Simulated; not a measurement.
**KLaPdO3: a K atom hops into a vacancy**

Aim: the barrier for K6 to jump 3.85 Å into the empty K site beside it, in a 2×1×1 supercell of KLaPdO3 with one K atom removed. The band relaxes its own ends first.

All numbers below are computed with an electronic-structure code (DFT PBE, plane waves, PAW, scalar-relativistic, no spin polarisation).

### Step 1. The system as given

The cell holds 23 atoms (K3La4O12Pd4): a = 7.989 Å, b = 7.019 Å, c = 7.462 Å, α = 75.02°, β = 90.00°, γ = 106.53°.

The empty site lies at (5.94, 4.00, -4.05) Å, and K6 starts at (2.79, 2.00, -3.11) Å. All atoms were shaken by about 0.02 Å to break the symmetry.

Its coordinates follow in the input file.

### Step 2. The band

crystal.atoms is the first end and neb.final_atoms the second, which differs in K6 alone.

File input.yaml:

```yaml
crystal:
  lattice:
    - [0.0, 7.9889, 0.0]
    - [6.729204, -1.997225, 0.0]
    - [2.012174, 0.0, -7.185498]
  atoms:
    - { symbol: La, position: [0.3230102, 0.30138315, 0.91644744] }
    - { symbol: La, position: [0.17516438, 0.69074505, 0.08337566] }
    - { symbol: Pd, position: [0.00398864, 0.01272408, 0.22346725] }
    - { symbol: Pd, position: [0.49215959, 0.99117034, 0.77553212] }
    - { symbol: K, position: [0.1814698, 0.71502786, 0.56768582] }
    - { symbol: K, position: [0.32121065, 0.28575984, 0.43277447] }
    - { symbol: O, position: [0.41909001, 0.67327309, 0.86091596] }
    - { symbol: O, position: [0.08163536, 0.33315743, 0.13433059] }
    - { symbol: O, position: [0.24646046, 0.9907822, 0.79693849] }
    - { symbol: O, position: [0.25327338, 0.01426093, 0.20189663] }
    - { symbol: O, position: [0.07569768, 0.29879911, 0.71443908] }
    - { symbol: O, position: [0.41899529, 0.69491383, 0.28693245] }
    - { symbol: La, position: [0.82319202, 0.3000263, 0.91665531] }
    - { symbol: La, position: [0.67547591, 0.69597168, 0.08606803] }
    - { symbol: Pd, position: [0.50273098, 0.01351678, 0.22305447] }
    - { symbol: Pd, position: [0.99548844, 0.98938169, 0.76775999] }
    - { symbol: K, position: [0.82210395, 0.28330362, 0.43306957] }
    - { symbol: O, position: [0.91902503, 0.66935507, 0.87140172] }
    - { symbol: O, position: [0.5774051, 0.33237814, 0.13826946] }
    - { symbol: O, position: [0.7526509, 0.9930446, 0.79366233] }
    - { symbol: O, position: [0.75800062, 0.01639757, 0.2006304] }
    - { symbol: O, position: [0.57616478, 0.30446126, 0.71248651] }
    - { symbol: O, position: [0.91757074, 0.69351435, 0.28614498] }
kpoints:
  mp_grid: { grid: [2, 2, 2] }
magnetization:
  spin_polarized: false
scf:
  occupations: { method: fermi_dirac, width: 0.1 }
hamiltonian:
  pseudopotentials: { kind: paw }
  xc: pbe
basis:
  ecutwfc: 420
neb:
  images: 5
  relax_end_points: true
  climbing: true
  f_tol: 0.1
  max_iterations: 40
  order_check: false
  final_atoms:
    - { symbol: La, position: [0.3230102, 0.30138315, 0.91644744] }
    - { symbol: La, position: [0.17516438, 0.69074505, 0.08337566] }
    - { symbol: Pd, position: [0.00398864, 0.01272408, 0.22346725] }
    - { symbol: Pd, position: [0.49215959, 0.99117034, 0.77553212] }
    - { symbol: K, position: [0.1814698, 0.71502786, 0.56768582] }
    - { symbol: K, position: [0.67968073, 0.71453082, 0.56327845] }
    - { symbol: O, position: [0.41909001, 0.67327309, 0.86091596] }
    - { symbol: O, position: [0.08163536, 0.33315743, 0.13433059] }
    - { symbol: O, position: [0.24646046, 0.9907822, 0.79693849] }
    - { symbol: O, position: [0.25327338, 0.01426093, 0.20189663] }
    - { symbol: O, position: [0.07569768, 0.29879911, 0.71443908] }
    - { symbol: O, position: [0.41899529, 0.69491383, 0.28693245] }
    - { symbol: La, position: [0.82319202, 0.3000263, 0.91665531] }
    - { symbol: La, position: [0.67547591, 0.69597168, 0.08606803] }
    - { symbol: Pd, position: [0.50273098, 0.01351678, 0.22305447] }
    - { symbol: Pd, position: [0.99548844, 0.98938169, 0.76775999] }
    - { symbol: K, position: [0.82210395, 0.28330362, 0.43306957] }
    - { symbol: O, position: [0.91902503, 0.66935507, 0.87140172] }
    - { symbol: O, position: [0.5774051, 0.33237814, 0.13826946] }
    - { symbol: O, position: [0.7526509, 0.9930446, 0.79366233] }
    - { symbol: O, position: [0.75800062, 0.01639757, 0.2006304] }
    - { symbol: O, position: [0.57616478, 0.30446126, 0.71248651] }
    - { symbol: O, position: [0.91757074, 0.69351435, 0.28614498] }
```

Launch:

```bash
$ dft run input.yaml --threads 4 --pin off --max-ram 8192MiB --backend cpu --events-out ev --progress --plain --runs-dir out
```

Output (excerpt; [...] marks lines left out):

```text
Warning: neb: disabling space-group detection — the band's intermediate images generally break the endpoint symmetry, so no spatial operation reduces the k-mesh or symmetrises the density, except that a semilocal band can use its path's symmetry ahead of convergence; time reversal is [...]
Warning: RAYON_NUM_THREADS=4 ignored (pool sized by the plan → 4); use --threads N
[...]
Pseudopotentials: kind: paw
Pseudopotential: La, paw, valence charge 11, recommended cutoff 420 eV (normal), La.paw
Pseudopotential: Pd, paw, valence charge 18, recommended cutoff 420 eV (normal), Pd.paw
Pseudopotential: K, paw, valence charge 9, recommended cutoff 420 eV (normal), K.paw
Pseudopotential: O, paw, valence charge 6, recommended cutoff 420 eV (normal), O.paw
Functional definition: PBE
[...]
parallel-image band execution: 4 concurrent image workers
NEB image 0
Crystal: 23 atoms, lattice volume = 386.285 Å³
Basis set: ecut = 420 eV, 7563 PW (Γ), exchange–correlation on 108×96×100 points (8 copies of the dense FFT grid, shifted against one another)
Bands: 131, of which v1, the nominal top of the filled ones, is band 108 counted from 1 (107 counted from 0)
Symmetry: 1 space group operations
k-points: 8
[...]
SCF iter   1: F=—  HF=-64328.911277 eV  |F-HF|=—  |Δ(HF+E_count)|=         —  Δρ=4.90e-3  dr2=6.16e-2  ethr=1.77e-3  ⟨swp⟩=7.6  Hψ=4353  notcnv=0  defer=16
[...]
SCF iter   9: F=-64328.911851 eV  HF=-64328.911851 eV  |F-HF|=3.65e-8  |Δ(HF+E_count)|=   4.03e-8  Δρ=4.05e-6  dr2=6.56e-8  ethr=4.65e-11  ⟨swp⟩=4.0  Hψ=4362  notcnv=0
[...]
NSCF: frozen V_eff on 8 k-points
NEB image 6
[...]
NSCF: frozen V_eff on 8 k-points
NEB end point (image 0): max|allowed force component| = 1.567e0 eV/Å (the criterion of neb.relax_end_points is 2.000e-2)
NEB end point (image 6): max|allowed force component| = 1.154e0 eV/Å (the criterion of neb.relax_end_points is 2.000e-2)
NEB image 0, for its relaxation
[...]
NEB image 0, for its relaxation
[...]
NEB image 0, for its relaxation
[...]
NEB image 0, for its relaxation
[...]
NEB image 0, for its relaxation
[...]
[...]
```

### Step 3. The log goes on

The log, continued (excerpt; [...] marks lines left out):

```text
NEB image 0, for its relaxation
[...]
NEB image 0, for its relaxation
[...]
NEB image 0, for its relaxation
[...]
NEB image 0, for its relaxation
[...]
NEB image 0, for its relaxation
[...]
NEB image 0
[...]
NSCF: frozen V_eff on 8 k-points
NEB end point (image 0): relaxed in 85 SCF iterations, 0.429577 eV lower, largest move of an atom 0.291 Å; not tested for a saddle point
NEB image 6, for its relaxation
[...]
NEB image 6, for its relaxation
[...]
NEB image 6, for its relaxation
[...]
NEB image 6, for its relaxation
[...]
NEB image 6, for its relaxation
[...]
    - { symbol: La, position: [0.8351742738403896, 0.30902154352772226, 0.9018040587184104] }
    - { symbol: La, position: [0.679788109157506, 0.705921824396812, 0.0537346255328886] }
    - { symbol: Pd, position: [0.5039120459025385, 0.02631232700566187, 0.21666389615877613] }
    - { symbol: Pd, position: [1.0049640812006142, 0.991290206813711, 0.776313687836441] }
    - { symbol: K, position: [0.8269121868071075, 0.2707727609906347, 0.4278059539395909] }
    - { symbol: O, position: [0.925089136450611, 0.672521168246768, 0.8632427646620824] }
    - { symbol: O, position: [0.5852324003983317, 0.34402239886127073, 0.149411986241446] }
    - { symbol: O, position: [0.7558622034724604, 1.0050794696382102, 0.7600241360339397] }
    - { symbol: O, position: [0.7500477999585717, 0.02085027137119516, 0.1684931185019271] }
    - { symbol: O, position: [0.571865578232592, 0.27569136219409046, 0.7614400509779226] }
    - { symbol: O, position: [0.9113383566413604, 0.6958230363380474, 0.28031225035383245] }
```

Wall time 21 min (4 threads of Arm Neoverse V1, shared host); peak memory 2.7 GiB.

### Step 4. The band, image by image

Images 0 and 6 are the ends. Energies count from image 0; the path length is the program's own measure over all atoms.

| image | path (Å) | energy (eV) | K6 x y z (Å) | band force (eV/Å) |
| --- | --- | --- | --- | --- |
| 0 | 0.000 | 0.0000 | 2.81 2.01 -3.07 | - |
| 1 | 0.888 | 0.0801 | 3.02 2.19 -3.21 | 0.065 |
| 2 | 1.760 | 0.6216 | 3.64 2.60 -3.40 | 0.065 |
| 3* | 2.633 | 1.0774 | 4.37 3.00 -3.59 | 0.058 |
| 4 | 3.509 | 0.6192 | 5.10 3.39 -3.77 | 0.067 |
| 5 | 4.384 | 0.0785 | 5.73 3.80 -3.97 | 0.066 |
| 6 | 5.274 | 0.0001 | 5.93 3.98 -4.11 | - |

The star marks the climbing image.

image, energy (eV) and a bar:
```
        0      0.000 
        1      0.080 ##
        2      0.622 #################
        3      1.077 ##############################
        4      0.619 #################
        5      0.079 ##
        6      0.000
```

How the highest energy settled:

```
iteration  highest image above image 0 (eV)  largest band force (eV/Å)
        1                            2.2263                      2.080
        3                            1.2915                      0.291
        5                            1.2156                      0.178
        7                            1.1931                      0.136
        9                            1.1719                      0.152
       11                            1.1520                      0.172
       13                            1.1163                      0.162
       15                            1.0908                      0.126
       17                            1.0781                      0.122
       18                            1.0774                      0.067
```

Positions of all images (Å):

```xyz
23
Lattice="0.000 7.989 0.000 6.729 -1.997 0.000 2.012 0.000 -7.185" Properties=species:S:1:pos:R:3 pbc="T T T" image=0 dE=0.0000
La    3.895    2.038   -6.451
La    4.842    0.003   -0.535
Pd    0.539    0.012   -1.582
Pd    8.156    2.017   -5.626
K     5.925   -0.059   -4.008
K     2.814    2.006   -3.075
O     6.220    1.961   -6.294
O     2.510    0.016   -0.964
O     8.214   -0.001   -5.441
O     0.490    1.995   -1.254
O     3.456   -0.036   -5.131
O     5.289    1.931   -2.028
La    3.922    5.956   -6.596
La    4.897    3.996   -0.761
Pd    0.535    3.975   -1.599
Pd    8.198    5.971   -5.631
K     2.745    5.975   -3.186
O     6.264    6.020   -6.310
O     2.514    3.970   -0.975
O     8.270    3.994   -5.968
O     0.614    5.988   -1.499
O     3.388    4.036   -5.154
O     5.286    6.050   -2.017
23
Lattice="0.000 7.989 0.000 6.729 -1.997 0.000 2.012 0.000 -7.185" Properties=species:S:1:pos:R:3 pbc="T T T" image=1 dE=0.0801
La    3.914    2.004   -6.650
La    4.868   -0.013   -0.665
Pd    0.538   -0.021   -1.586
Pd    8.168    1.997   -5.607
K     5.999    0.002   -4.082
K     3.015    2.190   -3.209
O     6.220    1.958   -6.275
O     2.512   -0.010   -0.975
O     8.272    0.008   -5.878
O     0.565    1.996   -1.657
O     3.474    0.038   -5.107
O     5.305    2.003   -1.970
La    3.925    5.974   -6.455
La    4.895    4.016   -0.565
Pd    0.550    4.015   -1.572
Pd    8.214    6.008   -5.580
K     2.720    5.985   -3.107
O     6.276    6.040   -6.252
O     2.540    4.001   -0.966
O     8.304    4.005   -5.656
O     0.544    5.992   -1.240
O     3.408    3.975   -5.189
O     5.280    5.986   -1.999
23
Lattice="0.000 7.989 0.000 6.729 -1.997 0.000 2.012 0.000 -7.185" Properties=species:S:1:pos:R:3 pbc="T T T" image=2 dE=0.6216
La    3.908    1.980   -6.761
La    4.858   -0.045   -0.682
Pd    0.516   -0.055   -1.592
Pd    8.155    2.004   -5.621
K     6.048   -0.053   -4.101
K     3.640    2.595   -3.404
O     6.174    1.965   -6.180
O     2.491   -0.044   -0.982
O     8.276    0.026   -5.944
O     0.470    1.964   -1.696
O     3.488    0.086   -5.133
O     5.352    1.997   -1.821
La    3.908    6.028   -6.460
La    4.879    4.024   -0.440
Pd    0.594    3.987   -1.566
Pd    8.227    6.039   -5.576
K     2.688    6.048   -3.078
O     6.269    6.050   -6.218
O     2.598    3.975   -1.053
O     8.307    4.023   -5.514
O     0.512    5.961   -1.207
O     3.422    4.006   -5.380
O     5.253    5.925   -1.991
23
Lattice="0.000 7.989 0.000 6.729 -1.997 0.000 2.012 0.000 -7.185" Properties=species:S:1:pos:R:3 pbc="T T T" image=3 dE=1.0774
La    3.886    1.963   -6.792
La    4.850   -0.071   -0.699
Pd    0.511   -0.065   -1.601
Pd    8.131    2.010   -5.622
K     6.061   -0.079   -4.105
K     4.370    2.997   -3.587
O     6.129    1.996   -6.106
O     2.481   -0.064   -0.976
O     8.264    0.033   -5.968
O     0.452    1.952   -1.717
O     3.498    0.093   -5.165
O     5.357    1.965   -1.709
La    3.894    6.055   -6.480
La    4.858    4.021   -0.386
Pd    0.613    3.973   -1.557
Pd    8.233    6.049   -5.578
K     2.683    6.065   -3.074
O     6.263    6.047   -6.203
O     2.616    3.988   -1.074
O     8.293    4.031   -5.461
O     0.479    5.950   -1.211
O     3.387    4.018   -5.471
O     5.246    5.891   -2.014
23
Lattice="0.000 7.989 0.000 6.729 -1.997 0.000 2.012 0.000 -7.185" Properties=species:S:1:pos:R:3 pbc="T T T" image=4 dE=0.6192
La    3.865    1.961   -6.738
La    4.836   -0.044   -0.719
Pd    0.517   -0.055   -1.603
Pd    8.150    1.997   -5.612
K     6.057   -0.062   -4.101
K     5.104    3.395   -3.773
O     6.146    2.009   -6.126
O     2.474   -0.066   -0.961
O     8.232    0.023   -5.974
O     0.438    1.961   -1.665
O     3.491    0.059   -5.187
O     5.323    1.977   -1.801
La    3.886    6.029   -6.496
La    4.836    4.004   -0.417
Pd    0.590    3.979   -1.559
Pd    8.227    6.039   -5.585
K     2.695    6.038   -3.079
O     6.253    6.028   -6.197
O     2.570    4.019   -0.999
O     8.274    4.020   -5.482
O     0.468    5.958   -1.236
O     3.392    3.986   -5.357
O     5.256    5.898   -2.046
23
Lattice="0.000 7.989 0.000 6.729 -1.997 0.000 2.012 0.000 -7.185" Properties=species:S:1:pos:R:3 pbc="T T T" image=5 dE=0.0785
La    3.849    1.968   -6.613
La    4.819    0.010   -0.724
Pd    0.530   -0.024   -1.598
Pd    8.194    1.969   -5.607
K     6.024    0.000   -4.071
K     5.732    3.798   -3.971
O     6.204    1.983   -6.214
O     2.468   -0.056   -0.926
O     8.199   -0.008   -5.939
O     0.440    1.980   -1.523
O     3.464   -0.002   -5.180
O     5.337    2.009   -1.991
La    3.875    5.997   -6.513
La    4.829    3.980   -0.529
Pd    0.575    3.987   -1.572
Pd    8.206    6.005   -5.593
K     2.745    5.981   -3.097
O     6.232    5.994   -6.204
O     2.523    4.026   -0.903
O     8.178    3.988   -5.520
O     0.471    5.977   -1.300
O     3.439    3.980   -5.209
O     5.270    5.946   -2.072
23
Lattice="0.000 7.989 0.000 6.729 -1.997 0.000 2.012 0.000 -7.185" Properties=species:S:1:pos:R:3 pbc="T T T" image=6 dE=0.0001
La    3.846    1.989   -6.416
La    4.821    0.029   -0.584
Pd    0.545    0.013   -1.546
Pd    8.209    2.009   -5.582
K     6.000    0.009   -3.991
K     5.935    3.979   -4.105
O     6.229    2.015   -6.206
O     2.480   -0.033   -0.868
O     8.121   -0.003   -5.676
O     0.472    1.990   -1.208
O     3.459   -0.066   -5.163
O     5.357    1.948   -2.027
La    3.903    5.981   -6.644
La    4.849    3.946   -0.726
Pd    0.588    3.966   -1.552
Pd    8.205    5.972   -5.597
K     2.819    6.043   -3.172
O     6.235    5.966   -6.218
O     2.524    4.021   -0.883
O     8.255    3.990   -5.923
O     0.535    5.985   -1.736
O     3.456    4.052   -5.151
O     5.288    6.021   -2.048
```

### Step 5. Outcome

```
                    quantity                                                                   value
      relaxation of the ends  0.430 eV lower, moves up to 0.29 Å; 0.392 eV lower, moves up to 0.30 Å
            barrier forwards                                                                 1.08 eV
           barrier backwards                                                                 1.08 eV
second end relative to first                                                                0.000 eV
               highest image                                                   3 of 0 to 6, climbing
             band iterations                                                                      18
```

In words: The barrier from the first end is 1.08 eV, 42 times kT at 300 K, which at an assumed attempt frequency of 10^13 s⁻¹ means a rate near 10^-5 s⁻¹. The ends differ by 1 meV at most. The input switches the test of curvatures off, so the top was not shown to be a first-order saddle. The cell of 23 atoms is small, so the barrier is not converged with size. The k-mesh is coarse.
